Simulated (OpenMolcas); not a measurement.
# BNH3OF (SMILES NB(O)F): a chain of runs, part 2 of 2

OpenMolcas 26.06. Earlier steps stand in the parts before.

### 5 The energy along one coordinate at CASPT2[IPEA 0](6,6)/ANO-XS-VDZP (DKH2, RICD fitting, ipea shift 0 Eh, pt2 variant SS, real shift 0.1 Eh) (run 9)

Input file step9.inp:

```
>>> EXPORT MOLCAS_PRINT=2
>>> COPY $CurrDir/step2.RasOrb $Project.RasOrb
>>> ForEach K in (1, 2, 3, 4, 5, 6, 7, 8)
&GATEWAY
COORD=$CurrDir/point$K.xyz
BASIS=ANO-XS-VDZP
GROUP=NoSym
RICD
&SEWARD
RELATIVISTIC=R02E00
&RASSCF
FILEORB=$Project.RasOrb
SPIN=1
NACTEL=6 0 0
INACTIVE=13
RAS2=6
ORBLISTING=Nothing
ORBAPPEAR=Compact
&CASPT2
IPEA=0
SHIFT=0.1
>>> EndDo
```

Started as:

```bash
$ export MOLCAS_MEM=1860
$ pymolcas step9.inp > step9.log
```

Output:

```text
--- Start Module: gateway ---

                                              &GATEWAY

                       available to each process: 1.9 GB of memory, 1 thread

++    Symmetry information:
      ---------------------

                    Character Table for C1

                             E
                    a        1  x, y, xy, Rz, z, xz, Ry, yz, Rx, I
--

++    Basis set information:
      ----------------------

      Basis set label: N.ANO-XS...3S2P1D.

      Electronic valence basis set:
      ------------------
      Associated Effective Charge   7.000000 au
      Associated Actual Charge      7.000000 au
      Nuclear Model: Finite nucleus - Gaussian distribution
        Gaussian exponent, Xi/bohr**(-2):  6.28656E+08

      Shell  nPrim  nBasis  Cartesian Spherical Contaminant
         s       8       3        X
         p       4       2        X
         d       1       1                 X

      Basis set label: B.ANO-XS...3S2P1D.

      Electronic valence basis set:
      ------------------
      Associated Effective Charge   5.000000 au
      Associated Actual Charge      5.000000 au
      Nuclear Model: Finite nucleus - Gaussian distribution
        Gaussian exponent, Xi/bohr**(-2):  7.11787E+08

      Shell  nPrim  nBasis  Cartesian Spherical Contaminant
         s       8       3        X
         p       4       2        X
         d       1       1                 X

      Basis set label: O.ANO-XS...3S2P1D.

      Electronic valence basis set:
      ------------------
      Associated Effective Charge   8.000000 au
      Associated Actual Charge      8.000000 au
      Nuclear Model: Finite nucleus - Gaussian distribution
        Gaussian exponent, Xi/bohr**(-2):  5.86314E+08

      Shell  nPrim  nBasis  Cartesian Spherical Contaminant
         s       8       3        X
         p       4       2        X
         d       1       1                 X

      Basis set label: F.ANO-XS...3S2P1D.

      Electronic valence basis set:
      ------------------
      Associated Effective Charge   9.000000 au
      Associated Actual Charge      9.000000 au
      Nuclear Model: Finite nucleus - Gaussian distribution
        Gaussian exponent, Xi/bohr**(-2):  5.35469E+08

      Shell  nPrim  nBasis  Cartesian Spherical Contaminant
         s       8       3        X
         p       4       2        X
         d       1       1                 X

      Basis set label: H.ANO-XS...2S1P.

      Electronic valence basis set:
      ------------------
      Associated Effective Charge   1.000000 au
      Associated Actual Charge      1.000000 au
      Nuclear Model: Finite nucleus - Gaussian distribution
        Gaussian exponent, Xi/bohr**(-2):  2.12482E+09

      Shell  nPrim  nBasis  Cartesian Spherical Contaminant
         s       4       2        X
         p       1       1        X
--

++    Molecular structure info:
      -------------------------

                    ************************************************
                    **** Cartesian Coordinates / bohr, angstrom ****
                    ************************************************

     Center  Label                x              y              z                     x              y              z
        1      N1              -1.004476       1.423478      -0.060365             -0.531546       0.753272      -0.031944
        2      B2               0.074746      -0.955876      -0.545458              0.039554      -0.505828      -0.288644
        3      O3               2.090604      -1.973441       0.693529              1.106300      -1.044300       0.367000
        4      F4              -0.934556      -2.377895      -2.373768             -0.494546      -1.258328      -1.256144
        5      H5              -2.494714       2.043875      -1.057385             -1.320146       1.081572      -0.559544
        6      H6              -0.396551       2.634603       1.263577             -0.209846       1.394172       0.668656
        7      H7               2.783000      -0.924454       1.994984              1.472700      -0.489200       1.055700

                    ***************************************
                    *    InterNuclear Distances / bohr    *
                    ***************************************

               1 N1            2 B2            3 O3            4 F4            5 H5            6 H6
    1 N1       0.000000
    2 B2       2.657322        0.000000
    3 O3       4.656924        2.575696        0.000000
    4 F4       4.450523        2.526568        4.327065        0.000000
    5 H5       1.897301        3.982801        6.342687        4.870217        0.000000
    6 H6       1.894524        4.047996        5.267349        6.216500        3.184040        0.000000
    7 H7       4.907364        3.713417        1.809301        5.917661        6.781017        4.828187

               7 H7
    7 H7       0.000000

                    *******************************************
                    *    InterNuclear Distances / angstrom    *
                    *******************************************

[... 178 lines left out ...]
      Convergence after  4 iterations
[... 12 lines left out ...]
      conf/sym  111111     Coeff  Weight
[... 19 lines left out ...]
      RASSCF energy for state  1                   -255.60121689
[... 42 lines left out ...]
      Dipole Moment (debye):
[... 116 lines left out ...]
 Compute H0 matrices for state    1
[... 33 lines left out ...]
      Reference weight:           0.89085
[... 332 lines left out ...]
      Convergence after 14 iterations
[... 12 lines left out ...]
      conf/sym  111111     Coeff  Weight
[... 16 lines left out ...]
      RASSCF energy for state  1                   -255.59368915
[... 42 lines left out ...]
      Dipole Moment (debye):
[... 116 lines left out ...]
 Compute H0 matrices for state    1
[... 33 lines left out ...]
      Reference weight:           0.89026
[... 326 lines left out ...]
      Convergence after 13 iterations
[... 12 lines left out ...]
      conf/sym  111111     Coeff  Weight
[... 19 lines left out ...]
      RASSCF energy for state  1                   -255.55792720
[... 42 lines left out ...]
      Dipole Moment (debye):
[... 116 lines left out ...]
 Compute H0 matrices for state    1
[... 33 lines left out ...]
      Reference weight:           0.88939
[... 327 lines left out ...]
      Convergence after 14 iterations
[... 12 lines left out ...]
      conf/sym  111111     Coeff  Weight
[... 17 lines left out ...]
      RASSCF energy for state  1                   -255.50002209
[... 42 lines left out ...]
      Dipole Moment (debye):
[... 116 lines left out ...]
 Compute H0 matrices for state    1
[... 33 lines left out ...]
      Reference weight:           0.88815
[... 326 lines left out ...]
      Convergence after 15 iterations
[... 12 lines left out ...]
      conf/sym  111111     Coeff  Weight
[... 19 lines left out ...]
      RASSCF energy for state  1                   -255.43933024
[... 42 lines left out ...]
      Dipole Moment (debye):
[... 116 lines left out ...]
 Compute H0 matrices for state    1
[... 35 lines left out ...]
      Reference weight:           0.88661
[... 327 lines left out ...]
      Convergence after 13 iterations
[... 12 lines left out ...]
      conf/sym  111111     Coeff  Weight
[... 15 lines left out ...]
      RASSCF energy for state  1                   -255.39782691
[... 42 lines left out ...]
      Dipole Moment (debye):
[... 116 lines left out ...]
 Compute H0 matrices for state    1
[... 35 lines left out ...]
      Reference weight:           0.88574
[... 331 lines left out ...]
      Convergence after 13 iterations
[... 12 lines left out ...]
      conf/sym  111111     Coeff  Weight
[... 16 lines left out ...]
      RASSCF energy for state  1                   -255.37981276
[... 42 lines left out ...]
      Dipole Moment (debye):
[... 116 lines left out ...]
 Compute H0 matrices for state    1
[... 35 lines left out ...]
      Reference weight:           0.88624
[... 329 lines left out ...]
      Convergence after 10 iterations
[... 12 lines left out ...]
      conf/sym  111111     Coeff  Weight
[... 16 lines left out ...]
      RASSCF energy for state  1                   -255.37542908
[... 42 lines left out ...]
      Dipole Moment (debye):
[... 22 lines left out ...]
                   N1       B2       O3       F4       H5       H6       H7
      Nuclear      7.0000   5.0000   8.0000   9.0000   1.0000   1.0000   1.0000
      Electronic  -7.4678  -4.6082  -8.3402  -9.3777  -0.7774  -0.7685  -0.6602

      Total       -0.4678   0.3918  -0.3402  -0.3777   0.2226   0.2315   0.3398
--

      Natural Bond Order analysis for root number:  1

++    Natural Bond Order analysis
      ---------------------------
      Based on LoProp computed density
      -------------------------------------------------------------------------------------
      Atom A       Atom B       Bond Order
      -------------------------------------------------------------------------------------
      NBO located      1.001 non-bonded electrons on atom N1
      NBO located      0.992 non-bonded electrons on atom B2
      NBO located      0.999 non-bonded electrons on atom O3
      NBO located      1.000 non-bonded electrons on atom F4
      The remaining   13.807 electrons are to be considered as diffuse
--

--

      Average orbitals are written to the RASORB file
      Natural orbitals for root   1 are written to the RASORB.1 file
      Spin density orbitals for root   1 are written to the SPDORB.1 file

--- Stop Module: rasscf /rc=_RC_ALL_IS_WELL_ ---
--- Module rasscf spent 3 seconds ---

--- Start Module: caspt2 ---

                                              &CASPT2

                       available to each process: 1.9 GB of memory, 1 thread

++    Wave function specifications:
      -----------------------------

      Number of closed shell electrons          18
      Number of electrons in active shells       6
      Max number of holes in RAS1 space          0
      Max number of electrons in RAS3 space      0
      Number of inactive orbitals                9
      Number of active orbitals                  6
      Number of secondary orbitals              52
      Spin quantum number                      0.0
      State symmetry                             1
      Number of CSFs                           175
      Number of CASSCF root(s) available         1
      CASPT2 state passed to geometry opt.       1
      A file JOBMIX will be created
      This is a CASSCF or RASSCF reference function
--

++    Orbital specifications:
      -----------------------

      Symmetry species                           1
                                                 a
      Frozen orbitals                            4
      Inactive orbitals                          9
      Active orbitals                            6
      Secondary orbitals                        52
      Deleted orbitals                           0
      Number of basis functions                 71
--

++    CASPT2 specifications:
      ----------------------

      Type of calculation                        SS-CASPT2
      Fock operator                              state-specific
      IPEA shift                                 0.00
      Real shift                                 0.10
      Imaginary shift                            0.00
      The input orbitals will be transformed to quasi-canonical
--

--------------------------------------------------------------------------------
 Estimated memory requirements:
  POLY3 :                   262414
  RHS:                      416780
  SIGMA :                   547648
  PRPCTL:                        0
 Available workspace:    232482675

++ CASPT2 computation for group   1

********************************************************************************
 Multi-State initialization phase begins for group   1
--------------------------------------------------------------------------------
********************************************************************************
 Compute H0 matrices for state    1
--------------------------------------------------------------------------------
--------------------------------------------------------------------------------
 H0 matrices have been computed.

********************************************************************************
  CASPT2 EQUATION SOLUTION
--------------------------------------------------------------------------------

  Total nr of CASPT2 parameters:
   Before reduction:      378219
   After  reduction:      376845

 Variance of |WF0>:       2.5011377705

 The contributions to the second order correlation energy in atomic units.
-----------------------------------------------------------------------------------------------------------------------------
  IT.      VJTU        VJTI        ATVX        AIVX        VJAI        BVAT        BJAT        BJAI        TOTAL       RNORM
-----------------------------------------------------------------------------------------------------------------------------
   1    -0.000431   -0.000639   -0.014543   -0.035496   -0.012388   -0.037096   -0.028853   -0.380581   -0.510026    0.012319
   2    -0.000450   -0.000674   -0.014774   -0.035880   -0.012427   -0.037225   -0.028946   -0.380659   -0.511034    0.002611
   3    -0.000453   -0.000676   -0.014794   -0.035918   -0.012424   -0.037221   -0.028939   -0.380657   -0.511082    0.000727
   4    -0.000454   -0.000678   -0.014787   -0.035899   -0.012422   -0.037214   -0.028932   -0.380652   -0.511036    0.000178
   5    -0.000454   -0.000678   -0.014786   -0.035896   -0.012421   -0.037214   -0.028932   -0.380652   -0.511033    0.000041
   6    -0.000453   -0.000678   -0.014786   -0.035897   -0.012422   -0.037215   -0.028933   -0.380652   -0.511036    0.000007
   7    -0.000453   -0.000678   -0.014786   -0.035897   -0.012422   -0.037215   -0.028933   -0.380652   -0.511036    0.000001
-----------------------------------------------------------------------------------------------------------------------------

  FINAL CASPT2 RESULT:

      Reference energy:        -255.3754290812
      E2 (Non-variational):      -0.5110357332
      Shift correction:          -0.0127673961
      E2 (Variational):          -0.5238031293
      Total energy:            -255.8992322105
      Residual norm:              0.0000003037
      Reference weight:           0.88678

      Contributions to the CASPT2 correlation energy
      Active & Virtual Only:         -0.0520004757
      One Inactive Excited:          -0.0652832020
      Two Inactive Excited:          -0.3937520555

++ Denominators, etc.
--------------------------------------------------------------------------------------------------------------
 Report on small energy denominators, large coefficients, and large energy contributions.
CASE  SYMM ACTIVE-MIX  NON-ACTIVE INDICES          DENOMINATOR     RHS VALUE       COEFFICIENT     CONTRIBUTION
VJTU     1  Mu1.0001  In1.013                       0.15248316      0.00000000      0.00000014      0.00000000
VJTU     1  Mu1.0002  In1.013                       0.28063688      0.00000000      0.00000060      0.00000000
ATVX     1  Mu1.0001  Se1.020                       0.23865910     -0.00000003      0.00000028     -0.00000000
[... 9 lines of this table left out ...]
BJAIP    1  Se1.020 In1.013 Se1.034 In1.013         2.14905383      0.05843674     -0.02598415     -0.00151843
--

   (Skipping property calculation,
    use PROP keyword to activate)
--

  Total CASPT2 energies:
::    CASPT2 Root  1     Total energy:   -255.89923221

  A NEW JOBIPH FILE NAMED 'JOBMIX' IS PREPARED.
********************************************************************************
--- Stop Module: caspt2 /rc=_RC_ALL_IS_WELL_ ---
--- Module caspt2 spent 1 second ---

>>> END FOREACH

.##################.
.# Happy landing! #.
.##################.

    Timing: Wall=59.62 User=52.23 System=6.69
```

It took 60 s on 1 thread of Arm Neoverse N1, shared host; peak memory 0.084 GiB.

The scan, from its lowest point:

```csv
O3–B2 (Å),energy (kJ/mol)
1.363,0.0
1.500,21.8
1.704,117.2
1.977,268.1
2.318,422.4
2.727,529.3
3.272,580.6
4.090,594.9
```

### 6 Overview of the runs

```csv
run,level,swaps,integral approximation,energy (Eh),dipole moment (D) of the reference,wall time
1,HF/ANO-XS-MB (DKH2),–,none,-255.187419,4.95,3.3 s
2,"CASSCF(6,6)/ANO-XS-VDZP (DKH2, RICD fitting)",3,RICD,-255.601228,3.83,11 s
3,"CASSCF(6,6)/ANO-XS-VDZP (DKH2, RICD fitting)",0,RICD,-255.602213,3.89,39 s
4,"CASPT2[IPEA 0](6,6)/ANO-XS-VDZP (DKH2, RICD fitting, ipea shift 0 Eh, pt2 variant SS, real shift 0.1 Eh)",0,RICD,-256.125817,–,60 s
5,"MC-PDFT[ftBLYP](6,6)/ANO-XS-VDZP (DKH2, RICD fitting)",0,RICD,-256.782619,3.83,6.3 s
6,"CASSCF(6,6)/ANO-XS-VDZP (DKH2, RICD fitting, root 1)",0,RICD,-255.601228,3.83,6 s
7,"RASSCF(6,10)/ANO-XS-VDZP (DKH2, RICD fitting)",0,RICD,-255.637866,3.87,20 s
8,"CASSCF(6,6)/ANO-XS-VDZP (DKH2, RICD fitting, PCM toluene)",0,RICD,-255.609371,4.15,11 s
9,"CASPT2[IPEA 0](6,6)/ANO-XS-VDZP (DKH2, RICD fitting, ipea shift 0 Eh, pt2 variant SS, real shift 0.1 Eh)",0,RICD,-256.125817,–,60 s
```

### 7 What came out

This closing draws on all 2 parts.

| quantity | value |
| --- | --- |
| run 9, CASPT2[IPEA 0](6,6)/ANO-XS-VDZP: lowest energy of the scan | -256.12582 Eh |

In words: Over runs 1, 2, 6, 8 the dipole moment (its size) runs from 3.83 D (CASSCF(6,6)/ANO-XS-VDZP) to 4.95 D (HF/ANO-XS-MB). The two ends differ in method and basis. In run 1 the basis is minimal, so the values are rough. All runs together took 3.6 min, the longest 60 s.
